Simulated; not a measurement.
# ZnP2: the cost of one run

Method: DFT PBE, scalar-relativistic, plane waves, PAW.

## 1. Starting point

It takes space group P-4m2 (No. 115, tetragonal). The conventional cell has a = 3.934 Å, b = 3.934 Å, c = 17.000 Å, α = 90.00°, β = 90.00°, γ = 90.00°. Zn (site symmetry -4m2) is surrounded by 4 P at 2.37 Å. P (site symmetry 2mm) has 2 Zn at 2.37 Å as nearest neighbours.

As a file:

```cif
data_structure
_symmetry_space_group_name_H-M 'P-4m2'
_symmetry_Int_Tables_number 115
_cell_length_a 3.9341
_cell_length_b 3.9341
_cell_length_c 17.0000
_cell_angle_alpha 90.000
_cell_angle_beta 90.000
_cell_angle_gamma 90.000
_cell_volume 263.11
loop_
_atom_site_label
_atom_site_type_symbol
_atom_site_symmetry_multiplicity
_atom_site_Wyckoff_symbol
_atom_site_fract_x
_atom_site_fract_y
_atom_site_fract_z
_atom_site_occupancy
Zn1 Zn 1 d 0.00000 0.00000 0.50000 1
P1 P 2 g 0.00000 0.50000 0.57803 1
```

A structure generator made this guess: species swapped into a sheet modelled on a layer of ZnS2, with P on the S sites. Lengths come from tabulated atomic sizes and are only a guess.

Only a and b are periodic; c spans vacuum, so the box's volume, pressure and space group aren't properties of the sheet.

## 2. Probe: one point on a coarse mesh

input.yaml

```yaml
crystal:
  lattice:
    - [3.93407675, 0.0, 0.0]
    - [0.0, 3.93407675, 0.0]
    - [0.0, 0.0, 17.0]
  atoms:
    - { symbol: Zn, position: [0.0, 0.0, 0.5] }
    - { symbol: P, position: [0.0, 0.5, 0.57802524] }
    - { symbol: P, position: [0.5, 0.0, 0.42197476] }
  periodic: [true, true, false]
basis:
  ecutwfc: 420
kpoints:
  mp_grid: { grid: [4, 4, 1] }
hamiltonian:
  xc: pbe
scf:
  occupations: { method: gaussian, width: 0.1 }
  lower_state_search: "off"
output:
  forces: true
  stress: true
  eigenvalues: true
```

Run with:

```bash
$ dft run input.yaml --threads 1 --pin off --max-ram 2048MiB --backend cpu --events-out ev --progress --plain --runs-dir out
```

Q: Estimate wall time and peak memory on 1 thread of Arm Neoverse V2, shared host.

About 4.6 s, with a peak of 0.44 GiB.
